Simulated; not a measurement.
# PbTe: the cell at several levels of theory

Aim: relax a free-standing GeS-type puckered monolayer of PbTe with PBE, r2SCAN, PBEsol, LDA and HSE06 and see how far the functionals disagree on the cell. This is a trial cell built on a prototype, not taken from a measured structure, and it needn't be the compound's ground state.

The runs shown are made with an electronic-structure code. PAW datasets, plane waves, zero pressure. Note: simulated data, non-magnetic, for a generated structure that need not be the stable one.

### Step 1. The structure to begin with

In-plane lattice: a = 5.169 Å, b = 4.307 Å, γ = 90.0°; thickness between the outer nuclei 2.87 Å. Near Pb stand 3 Te at 2.69–2.99 Å; near Te stand 3 Pb at 2.69–2.99 Å.

As a file:

```xyz
4
Lattice="5.1686 0.0000 0.0000 0.0000 4.3072 0.0000 0.0000 0.0000 19.0000" Properties=species:S:1:pos:R:3 pbc="T T F"
Pb    0.5169    0.0000   10.9357
Te    2.5843    2.1536   10.7060
Pb    3.1012    2.1536    8.0643
Te    0.0000    0.0000    8.2940
```
Two periodic directions, a and b.

### Step 2. PBE: cell and atoms

input.yaml

```yaml
crystal:
  lattice:
    - [5.16862269, 0.0, 0.0]
    - [0.0, 4.307185575, 0.0]
    - [0.0, 0.0, 19.0]
  atoms:
    - { symbol: Pb, position: [0.1, 0.0, 0.5755646592] }
    - { symbol: Te, position: [0.5, 0.5, 0.5634743137] }
    - { symbol: Pb, position: [0.6, 0.5, 0.4244353408] }
    - { symbol: Te, position: [0.0, 0.0, 0.4365256863] }
  periodic: [true, true, false]
kpoints:
  mp_grid: { grid: [4, 6, 1] }
hamiltonian:
  xc: pbe
scf:
  occupations: { method: fermi_dirac, width: 0.02 }
relax:
  f_tol: 0.005
  cell: {}
```

Output:

```text
Warning: crystal.periodic: the lattice vector that does not repeat stood 0.000° off the slab's normal, 19.000 Å along it as the deck builds it. The run solves the slab on a vector along the normal, 29.543 Å long, with every atom where it was (on the deck's vector they left 16.13 Å outside them, and the widest stretch free of ions among them is 2.41 Å). A fractional position that the run reports is one of the run's cell, which starts as this one, and not of the deck's: it goes into a deck with that cell's vectors. The slab on that cell runs as it stands in a deck that lists each atom with its symbol and moment, types crystal.periodic and leaves out crystal.checkpoint, crystal.saddle_side, crystal.structure_sha256, crystal.space_group, crystal.setting, crystal.reduce_to_primitive, crystal.supercell, crystal.defects and each atom's wyckoff. Where those keys changed the vectors of the plane, lay the indices of each lattice_plane and lattice_line anew on these rows. Along the normal they count this vector already. An outside_sphere can name other atoms there (type this run's as sites). In the order of the run's atom list the slab is: crystal.lattice: [[5.16862269, 0.0, 0.0], [0.0, 4.307185575, 0.0], [0.0, 0.0, 29.5429140992]]; position: [0.1, 0.0, 0.37016417839078813]; position: [0.5, 0.49999999999999994, 0.3623884876201129]; position: [0.6, 0.49999999999999994, 0.2729680439824443]; position: [0.0, 0.0, 0.2807437347531195];
crystal.periodic: the lattice vector that does not repeat stood 0.000° off the slab's normal, 19.000 Å along it as the deck builds it. The run solves the slab on a vector along the normal, 29.543 Å long, with every atom where it was (on the deck's vector they left 16.13 Å outside them, and the widest stretch free of ions among them is 2.41 Å). A fractional position that the run reports is one of the run's cell, which starts as this one, and not of the deck's: it goes into a deck with that cell's vectors. The slab on that cell runs as it stands in a deck that lists each atom with its symbol and moment, types crystal.periodic and leaves out crystal.checkpoint, crystal.saddle_side, crystal.structure_sha256, crystal.space_group, crystal.setting, crystal.reduce_to_primitive, crystal.supercell, crystal.defects and each atom's wyckoff. Where those keys changed the vectors of the plane, lay the indices of each lattice_plane and lattice_line anew on these rows. Along the normal they count this vector already. An outside_sphere can name other atoms there (type this run's as sites). In the order of the run's atom list the slab is: crystal.lattice: [[5.16862269, 0.0, 0.0], [0.0, 4.307185575, 0.0], [0.0, 0.0, 29.5429140992]]; position: [0.1, 0.0, 0.37016417839078813]; position: [0.5, 0.49999999999999994, 0.3623884876201129]; position: [0.6, 0.49999999999999994, 0.2729680439824443]; position: [0.0, 0.0, 0.2807437347531195];
Engine: dft, x86_64-unknown-linux-gnu
Pseudopotentials: kind: paw
Pseudopotential: Pb, paw, valence charge 14, recommended cutoff 420 eV (normal), Pb.paw
Pseudopotential: Te, paw, valence charge 16, recommended cutoff 420 eV (normal), Te.paw
Functional definition: PBE
  parameter kappa = 0.804
  parameter beta = 0.06672455060314922
  exchange = pbe_x(kappa = kappa, mu = beta*pi^2/3)
  correlation = pbe_c(beta = beta)
Crystal: 4 atoms, lattice volume = 657.691 Å³
Basis set: ecut = 420 eV, 12889 PW (Γ), exchange–correlation on 72×60×400 points (8 copies of the dense FFT grid, shifted against one another)
Bands: 36, of which v1, the nominal top of the filled ones, is band 30 counted from 1 (29 counted from 0)
Symmetry: 4 space group operations
Space group: Pmn21 (ITA 31), of the structure as read, at distance tolerance 8.7e-5 Å
k-points: 12 of 24 (time reversal used)
Non-local potential: Pb, projectors of the file, l = 0: 2, l = 1: 2, l = 2: 2, l = 3: 2
Non-local potential: Te, projectors of the file, l = 0: 2, l = 1: 2, l = 2: 2, l = 3: 2
PAW form: soft (Blöchl's): semilocal exchange-correlation on the pseudo side does not see the compensation charge
PAW one-centre angular grid: Pb, 590 points (default); XC on 64 Gauss nodes
PAW one-centre angular grid: Te, 590 points (default); XC on 64 Gauss nodes
Initial density: superposition of atomic densities (neutral atoms: chi_scale 0, normalization atom), corrected by the library's trained network
Initial wavefunctions: pseudopotential atomic-orbital guess
Functional: x = pbe(κ = 0.804, μ = 0.2195149727645171), c = pbe(β = 0.06672455060314922)
SCF iter   1: F=—  HF=-37773.129872 eV  |F-HF|=—  |Δ(HF+E_count)|=         —  Δρ=7.93e-4  dr2=6.70e-3  ethr=1.77e-3  ⟨swp⟩=15.4  Hψ=2914  notcnv=0
preconditioner: auto → Resta (q_TF=auto, 1.831 Å⁻¹)  ε∞=1.4  [insulator: Δε(μ)=1.265 eV  Ē_g=13.934 eV  σ=0.020 eV  W_gap=1.00  n_scr=64 (ndim 8)  ℏωp=9.2 eV  f_vac=0.760  D(μ)=0.00/eV (n_scr^D=0)  ε∞_Penn≈1.4  vacuum switching on, ρ_ref=1.4e-2 e/Å³]
SCF iter   2: F=—  HF=-37773.133150 eV  |F-HF|=—  |Δ(HF+E_count)|=   3.28e-3  Δρ=3.79e-4  dr2=2.34e-3  ethr=1.12e-5  ⟨swp⟩=4.1  Hψ=1259  notcnv=0  defer=23
SCF iter   3: F=—  HF=-37773.133188 eV  |F-HF|=—  |Δ(HF+E_count)|=   3.79e-5  Δρ=1.97e-4  dr2=2.53e-4  ethr=3.90e-6  ⟨swp⟩=3.2  Hψ=815  notcnv=0  defer=23
SCF iter   4: F=—  HF=-37773.133729 eV  |F-HF|=—  |Δ(HF+E_count)|=   5.40e-4  Δρ=6.29e-5  dr2=2.45e-5  ethr=4.22e-7  ⟨swp⟩=3.5  Hψ=964  notcnv=0  defer=23
SCF iter   5: F=—  HF=-37773.133824 eV  |F-HF|=—  |Δ(HF+E_count)|=   9.53e-5  Δρ=2.22e-5  dr2=4.47e-6  ethr=4.08e-8  ⟨swp⟩=3.3  Hψ=799  notcnv=0  defer=23
SCF iter   6: F=—  HF=-37773.133827 eV  |F-HF|=—  |Δ(HF+E_count)|=   2.66e-6  Δρ=4.41e-6  dr2=1.64e-7  ethr=7.45e-9  ⟨swp⟩=2.8  Hψ=848  notcnv=0  defer=23
SCF iter   7: F=-37773.133827 eV  HF=-37773.133827 eV  |F-HF|=1.18e-8  |Δ(HF+E_count)|=   5.81e-9  Δρ=1.35e-6  dr2=2.11e-8  ethr=1.67e-10  ⟨swp⟩=7.3  Hψ=2033  notcnv=0
SCF 1 converged in 7 iterations: F = -37773.133827 eV  dr2 = 2.11e-8
relax step   1: F+E_penalty+E_count = -37773.13382672 eV  Δ(F+E_penalty+E_count) = +0.000e0 eV  max|allowed force component| = 2.362e0 eV/Å  Δτ_max = 0.0000 Å  P = +2.360 N/m  Ω = 657.691 Å³  fix = [c, alpha, beta]  reactions: c +0.000 N/m  (7 SCF iters, dr2 threshold 1.00e-7 eV, accepted)
Crystal: 4 atoms, lattice volume = 664.866 Å³
Basis set: ecut = 420 eV, 13005 PW (Γ), exchange–correlation on 72×60×400 points (8 copies of the dense FFT grid, shifted against one another)
Initial density: handed on by an earlier stage of this run
Initial wavefunctions: those handed on with the density
iter 1 solved again at ethr=2.64e-4 eV; its pass at ethr=3.10e-3 eV (dr2=1.58e-1 eV) is discarded
SCF iter   1: F=—  HF=-37773.884500 eV  |F-HF|=—  |Δ(HF+E_count)|=         —  Δρ=3.61e-3  dr2=1.64e-1  ethr=2.64e-4  ⟨swp⟩=2.3  Hψ=3067  notcnv=0
preconditioner: auto → Resta (q_TF=auto, 1.827 Å⁻¹)  ε∞=1.5  [insulator: Δε(μ)=1.469 eV  Ē_g=13.502 eV  σ=0.020 eV  W_gap=1.00  n_scr=64 (ndim 8)  ℏωp=9.1 eV  f_vac=0.745  D(μ)=0.00/eV (n_scr^D=0)  ε∞_Penn≈1.5  vacuum switching on, ρ_ref=1.3e-2 e/Å³]
SCF iter   2: F=—  HF=-37773.848718 eV  |F-HF|=—  |Δ(HF+E_count)|=   3.58e-2  Δρ=1.79e-3  dr2=2.24e-2  ethr=2.64e-4  ⟨swp⟩=4.0  Hψ=841  notcnv=0
SCF iter   3: F=—  HF=-37773.846262 eV  |F-HF|=—  |Δ(HF+E_count)|=   2.46e-3  Δρ=7.90e-4  dr2=4.63e-3  ethr=3.74e-5  ⟨swp⟩=4.2  Hψ=981  notcnv=0  defer=6
SCF iter   4: F=—  HF=-37773.846584 eV  |F-HF|=—  |Δ(HF+E_count)|=   3.22e-4  Δρ=2.18e-4  dr2=3.80e-4  ethr=7.72e-6  ⟨swp⟩=3.0  Hψ=844  notcnv=0  defer=6
SCF iter   5: F=—  HF=-37773.846644 eV  |F-HF|=—  |Δ(HF+E_count)|=   5.98e-5  Δρ=7.08e-5  dr2=3.71e-5  ethr=6.34e-7  ⟨swp⟩=3.8  Hψ=1010  notcnv=0  defer=6
SCF iter   6: F=—  HF=-37773.846656 eV  |F-HF|=—  |Δ(HF+E_count)|=   1.19e-5  Δρ=1.87e-5  dr2=1.64e-6  ethr=6.18e-8  ⟨swp⟩=3.5  Hψ=875  notcnv=0  defer=6
SCF iter   7: F=-37773.846657 eV  HF=-37773.846657 eV  |F-HF|=1.90e-7  |Δ(HF+E_count)|=   1.58e-6  Δρ=5.72e-6  dr2=1.38e-7  ethr=6.67e-10  ⟨swp⟩=7.0  Hψ=1915  notcnv=0
SCF 2 converged in 7 iterations: F = -37773.846657 eV  dr2 = 1.38e-7
relax step   2: F+E_penalty+E_count = -37773.84665736 eV  Δ(F+E_penalty+E_count) = -7.128e-1 eV  max|allowed force component| = 1.875e-1 eV/Å  Δτ_max = 0.1949 Å  P = +0.429 N/m  Ω = 664.866 Å³  energy of the carried Pulay correction = -2.122e-4 eV  fix = [c, alpha, beta]  reactions: c +0.000 N/m  (7 SCF iters, dr2 threshold 4.00e-7 eV, accepted)
Crystal: 4 atoms, lattice volume = 674.744 Å³
Basis set: ecut = 420 eV, 13265 PW (Γ), exchange–correlation on 72×60×400 points (8 copies of the dense FFT grid, shifted against one another)
iter 1 solved again at ethr=5.96e-5 eV; its pass at ethr=3.10e-3 eV (dr2=3.57e-2 eV) is discarded
SCF iter   1: F=—  HF=-37773.964637 eV  |F-HF|=—  |Δ(HF+E_count)|=         —  Δρ=2.02e-3  dr2=3.58e-2  ethr=5.96e-5  ⟨swp⟩=3.5  Hψ=3432  notcnv=0
preconditioner: auto → Resta (q_TF=auto, 1.823 Å⁻¹)  ε∞=1.4  [insulator: Δε(μ)=1.752 eV  Ē_g=13.611 eV  σ=0.020 eV  W_gap=1.00  n_scr=64 (ndim 8)  ℏωp=9.0 eV  f_vac=0.751  D(μ)=0.00/eV (n_scr^D=0)  ε∞_Penn≈1.4  vacuum switching on, ρ_ref=1.3e-2 e/Å³]
SCF iter   2: F=—  HF=-37773.961121 eV  |F-HF|=—  |Δ(HF+E_count)|=   3.52e-3  Δρ=1.09e-3  dr2=6.28e-3  ethr=5.96e-5  ⟨swp⟩=3.7  Hψ=757  notcnv=0
SCF iter   3: F=—  HF=-37773.961739 eV  |F-HF|=—  |Δ(HF+E_count)|=   6.19e-4  Δρ=4.91e-4  dr2=1.27e-3  ethr=1.05e-5  ⟨swp⟩=3.5  Hψ=909  notcnv=0
SCF iter   4: F=—  HF=-37773.962066 eV  |F-HF|=—  |Δ(HF+E_count)|=   3.27e-4  Δρ=6.39e-5  dr2=2.95e-5  ethr=2.11e-6  ⟨swp⟩=2.8  Hψ=625  notcnv=0
SCF iter   5: F=—  HF=-37773.962075 eV  |F-HF|=—  |Δ(HF+E_count)|=   8.80e-6  Δρ=2.22e-5  dr2=4.83e-6  ethr=4.92e-8  ⟨swp⟩=3.3  Hψ=926  notcnv=0
SCF iter   6: F=—  HF=-37773.962076 eV  |F-HF|=—  |Δ(HF+E_count)|=   9.02e-7  Δρ=7.14e-6  dr2=4.49e-7  ethr=8.04e-9  ⟨swp⟩=3.3  Hψ=843  notcnv=0
SCF iter   7: F=-37773.962076 eV  HF=-37773.962076 eV  |F-HF|=2.26e-8  |Δ(HF+E_count)|=   1.20e-7  Δρ=2.00e-6  dr2=1.85e-8  ethr=6.67e-10  ⟨swp⟩=6.4  Hψ=1741  notcnv=0
SCF 3 converged in 7 iterations: F = -37773.962076 eV  dr2 = 1.85e-8
relax step   3: F+E_penalty+E_count = -37773.96207587 eV  Δ(F+E_penalty+E_count) = -1.154e-1 eV  max|allowed force component| = 1.807e-1 eV/Å  Δτ_max = 0.1316 Å  P = +0.012 N/m  Ω = 674.744 Å³  energy of the carried Pulay correction = -4.995e-4 eV  fix = [c, alpha, beta]  reactions: c +0.000 N/m  (7 SCF iters, dr2 threshold 4.00e-7 eV, accepted)
[... 13 lines left out ...]
relax step   4: F+E_penalty+E_count = -37774.00097835 eV  Δ(F+E_penalty+E_count) = -3.890e-2 eV  max|allowed force component| = 1.616e-1 eV/Å  Δτ_max = 0.1514 Å  P = -0.544 N/m  Ω = 673.934 Å³  energy of the carried Pulay correction = -4.761e-4 eV  fix = [c, alpha, beta]  reactions: c +0.000 N/m  (8 SCF iters, dr2 threshold 4.00e-7 eV, accepted)
[... 12 lines left out ...]
relax step   5: F+E_penalty+E_count = -37774.06410036 eV  Δ(F+E_penalty+E_count) = -6.312e-2 eV  max|allowed force component| = 1.063e-1 eV/Å  Δτ_max = 0.1457 Å  P = +0.405 N/m  Ω = 635.484 Å³  energy of the carried Pulay correction = +6.767e-4 eV  fix = [c, alpha, beta]  reactions: c +0.000 N/m  (7 SCF iters, dr2 threshold 4.00e-7 eV, accepted)
[... 11 lines left out ...]
relax step   6: F+E_penalty+E_count = -37774.07324581 eV  Δ(F+E_penalty+E_count) = -9.145e-3 eV  max|allowed force component| = 5.227e-2 eV/Å  Δτ_max = 0.0585 Å  P = +0.194 N/m  Ω = 636.264 Å³  energy of the carried Pulay correction = +6.524e-4 eV  fix = [c, alpha, beta]  reactions: c +0.000 N/m  (6 SCF iters, dr2 threshold 4.00e-7 eV, accepted)
[... 11 lines left out ...]
relax step   7: F+E_penalty+E_count = -37774.07798683 eV  Δ(F+E_penalty+E_count) = -4.741e-3 eV  max|allowed force component| = 1.221e-2 eV/Å  Δτ_max = 0.0531 Å  P = -0.190 N/m  Ω = 642.545 Å³  energy of the carried Pulay correction = +4.582e-4 eV  fix = [c, alpha, beta]  reactions: c +0.000 N/m  (6 SCF iters, dr2 threshold 1.71e-7 eV, accepted)
[... 10 lines left out ...]
relax step   8: F+E_penalty+E_count = -37774.07900798 eV  Δ(F+E_penalty+E_count) = -1.021e-3 eV  max|allowed force component| = 2.343e-3 eV/Å  Δτ_max = 0.0089 Å  P = -0.011 N/m  Ω = 638.779 Å³  energy of the carried Pulay correction = +5.744e-4 eV  fix = [c, alpha, beta]  reactions: c +0.000 N/m  (5 SCF iters, dr2 threshold 6.07e-8 eV, accepted)
Basis set: ecut = 420 eV, 12427 PW (Γ), exchange–correlation on 64×64×400 points (8 copies of the dense FFT grid, shifted against one another)
Initial wavefunctions: pseudopotential atomic-orbital guess (no wavefunctions were taken with the density)
iter 1 solved again at ethr=1.65e-6 eV; its pass at ethr=3.10e-3 eV (dr2=9.92e-4 eV) is discarded
SCF iter   1: F=—  HF=-37774.075743 eV  |F-HF|=—  |Δ(HF+E_count)|=         —  Δρ=9.36e-5  dr2=2.26e-6  ethr=1.65e-6  ⟨swp⟩=5.0  Hψ=4203  notcnv=0
eigensolver tolerance schedule: the retry pair's looser diagonalisation over-reported the residual by 437.16 of it (diagonalisation noise at 0.30 of the residual, at the tolerance the schedule requests for it); recorded, not acted on — ethr = c·dr2/N_el stays at c = 1.0e-1
preconditioner: auto → Resta (q_TF=auto, 1.839 Å⁻¹)  ε∞=1.5  [insulator: Δε(μ)=1.579 eV  Ē_g=13.643 eV  σ=0.020 eV  W_gap=1.00  n_scr=60 (ndim 8)  ℏωp=9.3 eV  f_vac=0.746  D(μ)=0.00/eV (n_scr^D=0)  ε∞_Penn≈1.5  vacuum switching on, ρ_ref=1.3e-2 e/Å³]
SCF iter   2: F=—  HF=-37774.078034 eV  |F-HF|=—  |Δ(HF+E_count)|=   2.29e-3  Δρ=4.70e-5  dr2=6.42e-7  ethr=3.77e-9  ⟨swp⟩=4.4  Hψ=1167  notcnv=0
SCF iter   3: F=—  HF=-37774.078873 eV  |F-HF|=—  |Δ(HF+E_count)|=   8.39e-4  Δρ=7.15e-6  dr2=6.25e-7  ethr=1.07e-9  ⟨swp⟩=4.5  Hψ=1085  notcnv=0
SCF iter   4: F=—  HF=-37774.078902 eV  |F-HF|=—  |Δ(HF+E_count)|=   2.88e-5  Δρ=1.05e-6  dr2=4.82e-9  ethr=1.04e-9  ⟨swp⟩=3.1  Hψ=852  notcnv=0
SCF iter   5: F=—  HF=-37774.078903 eV  |F-HF|=—  |Δ(HF+E_count)|=   1.42e-6  Δρ=3.51e-7  dr2=1.02e-9  ethr=8.03e-12  ⟨swp⟩=3.4  Hψ=786  notcnv=0
SCF iter   6: F=—  HF=-37774.078903 eV  |F-HF|=—  |Δ(HF+E_count)|=   8.89e-8  Δρ=7.81e-8  dr2=6.17e-11  ethr=1.70e-12  ⟨swp⟩=3.2  Hψ=786  notcnv=0
SCF iter   7: F=-37774.078903 eV  HF=-37774.078903 eV  |F-HF|=1.75e-10  |Δ(HF+E_count)|=   1.28e-9  Δρ=2.72e-8  dr2=6.59e-12  ethr=1.00e-12  ⟨swp⟩=12.4  Hψ=2949  notcnv=0
SCF 9 converged in 7 iterations: F = -37774.078903 eV  dr2 = 6.59e-12
relax step   9: F+E_penalty+E_count = -37774.07890321 eV  Δ(F+E_penalty+E_count) = +1.048e-4 eV  max|allowed force component| = 2.360e-3 eV/Å  Δτ_max = 0.0000 Å  P = -0.016 N/m  Ω = 638.779 Å³  fix = [c, alpha, beta]  reactions: c +0.000 N/m  stress off target by 2.00e-2 N/m on what of the cell is left free  SCF on the basis re-selected at this cell (its energy is not comparable with the rows above)  (7 SCF iters)
basis re-selected at this cell: Δ(F+E_penalty+E_count) = +1.048e-4 eV, ΔP = -0.005 N/m vs the last step (what re-selecting the basis moved, of the pressure what is left beyond the Pulay correction that the steps carried, after the strain that the cell walked since its last selection, with what the two solves' SCF thresholds leave and, on support functions, any second-order correction that the steps lacked; it is no measure of the basis error at this ecutwfc). The dense FFT grid was sized anew with the basis: this SCF ran on 32×32×200 points, the steps before it on 36×30×200, so part of this shift can come from that change (see relax.cell in the input reference). This SCF's stress stands 2.00e-2 N/m from its target on what of the cell is left free (relax.cell.stress_2d_tol is 5.00e-2 N/m) and its largest allowed force component is 2.36e-3 eV/Å (relax.f_tol is 5.00e-3 eV/Å): within both
SCF converged after 7 iterations
Free energy (F): -37774.078903 eV
Harris-Foulkes:  -37774.078903 eV  (|F-HF|=1.75e-10)
Internal energy: -37774.078903 eV  (E = F + TS)
E sigma→0 (E₀):  -37774.078903 eV
Fermi energy:    -3.968019 eV
--- Per-component energies (eV) ---
  E_band       = -1417.340064
  E_kinetic    = 934.286743
  E_local      = -88271.856120  (includes V_loc(G=0)·N_el)
  E_nonlocal   = 79.384498
  E_hartree    = 43868.871134
  E_xc         = -689.283658
  E_vxc        = -471.640727  (∫ρ·V_xc dr)
  E_paw        = -30133.387326  (= ΣΔE_a)
  E_vpaw       = -1425.256225  (= ΣTr[D̂ρ^β])
  E_aug_tail   = -0.000296  (compensation charges beyond the density's cutoff)
  E_ewald      = 36437.906122
  E_smearing   = -0.000000  (= −TS)
  E_closure    = -0.000000  (closes the sum)
  Σ components = -37774.078903   (vs F -37774.078903, Δ=0.00e0)
--- Forces (eV/Å), atoms counted from 1 ---
  atom   1  Pb    -0.00060361     0.00000000    -0.00235996
  atom   2  Te     0.00060361     0.00000000     0.00022297
  atom   3  Pb    -0.00060361     0.00000000     0.00235996
  atom   4  Te     0.00060361     0.00000000    -0.00022297
  max |Σ_I F_I| component: 1.05e-9 eV/Å
--- 2D stress c σ (N/m, compression-positive) ---
       -0.020048       0.000000       0.000000
        0.000000      -0.011672       0.000000
        0.000000       0.000000       0.000000
  P = ½ c Tr σ = -0.0159 N/m
--- Band table (eV; the first three rows and the last of 12) ---
  k-point 0: bands = ["-40.5123", "-40.5122", "-40.5067", "-40.5066", "-40.5062", "-40.5060", "-40.5059", "-40.5056", "-40.5031", "-40.5030", "-21.2617", "-21.2068", "-21.2043", "-21.2022", "-21.1992", "-21.1981", "-21.1911", "-21.1844", "-21.1739", "-21.1729", "-16.0241", "-14.8656", "-11.7066", "-10.7819", "-7.2918", "-6.8592", "-6.8505", "-5.8752", "-5.8675", "-5.2799", "-2.5959", "-0.7606 (-0.7606°)", "-0.6133 (-0.6157°)", "-0.3753", "-0.3733", "-0.2110"]
  k-point 1: bands = ["-40.5123", "-40.5122", "-40.5067", "-40.5066", "-40.5062", "-40.5060", "-40.5059", "-40.5057", "-40.5030", "-40.5029", "-21.2556", "-21.2082", "-21.2062", "-21.2019", "-21.2015", "-21.1963", "-21.1893", "-21.1846", "-21.1753", "-21.1733", "-15.8812", "-14.7885", "-12.0288", "-11.1124", "-7.2737", "-6.6491", "-6.5646", "-5.6985", "-5.4727", "-5.3485", "-2.7131", "-1.4597 (-1.4597°)", "-1.2624 (-1.2624°)", "-0.7965", "-0.6589", "-0.6314"]
  k-point 2: bands = ["-40.5122", "-40.5121", "-40.5067", "-40.5067", "-40.5061", "-40.5060", "-40.5060", "-40.5058", "-40.5028", "-40.5027", "-21.2411", "-21.2142", "-21.2127", "-21.2085", "-21.1984", "-21.1889", "-21.1883", "-21.1821", "-21.1791", "-21.1741", "-15.4816", "-14.6950", "-12.5522", "-11.8493", "-6.9807", "-6.0632", "-5.9890", "-5.5630", "-5.2962", "-4.7522", "-2.9236", "-2.8083", "-2.5760", "-1.9215", "-1.7907", "-1.3555"]
  k-point 11: bands = ["-40.5120", "-40.5120", "-40.5069", "-40.5069", "-40.5063", "-40.5063", "-40.5058", "-40.5058", "-40.5023", "-40.5023", "-21.2490", "-21.2490", "-21.2067", "-21.2067", "-21.1973", "-21.1973", "-21.1733", "-21.1733", "-21.1733", "-21.1733", "-14.6194", "-14.6194", "-11.9939", "-11.9939", "-8.4272", "-8.4272", "-7.2845", "-7.2845", "-5.9844", "-5.9844", "-1.4971", "-1.4971", "-0.6454", "-0.6454", "0.8975", "0.8975"]
  ° read free of the cell's end (the report's vacuum.weakly_bound_levels)
--- Relaxed structure (8 steps of the walk, 8 accepted, 1 SCFs on fresh bases) ---
  F+E_penalty+E_count = -37774.07890321 eV   max|allowed force component| = 2.360e-3 eV/Å   (the final SCF, on the basis selected at the relaxed cell)
  cell:  # Å, volume = 638.7786 Å³
    - [4.652283301845942, 0.0, 0.0]
    - [0.0, 4.647622939627129, 0.0]
    - [0.0, 0.0, 29.5429140992]
  atoms:
    - { symbol: Pb, position: [0.050190455581288644, 0.0, 0.36739294322962257] }
    - { symbol: Te, position: [0.5498095444187113, 0.4999999999999999, 0.37804678500304023] }
    - { symbol: Pb, position: [0.5501904555812887, 0.4999999999999999, 0.27573927914360985] }
    - { symbol: Te, position: [0.04980954441871137, 0.0, 0.2650854373701921] }
```

It took 40 s on 1 × NVIDIA H100 80GB HBM3 with 1 thread of AMD EPYC 7R13 (Zen 3), shared host; peak host memory 1.3 GiB.

Step by step:

```
step  energy change (meV/atom)  largest force (eV/Å)  area (Å²/atom)
   1                       0.0                2.3618           5.566
   2                    -178.2                0.1875           5.626
   3                    -207.1                0.1807           5.710
   4                    -216.8                0.1616           5.703
   5                    -232.6                0.1063           5.378
   6                    -234.9                0.0523           5.384
   7                    -236.0                0.0122           5.437
   8                    -236.3                0.0023           5.406
   9                    -236.3                0.0024           5.406
```

The table lists every geometry solved, with passes on a fresh basis, whose energies don't compare exactly with the rows above.

```
                       before  after    change
                a (Å)   5.169  4.652   -9.99 %
                b (Å)   4.307  4.648   +7.90 %
       area (Å²/atom)   5.566  5.406   -2.88 %
shortest distance (Å)   2.692  3.022  +12.28 %
        thickness (Å)   2.871  3.337  +0.466 Å
```

(Continued in part 2 of 4.)
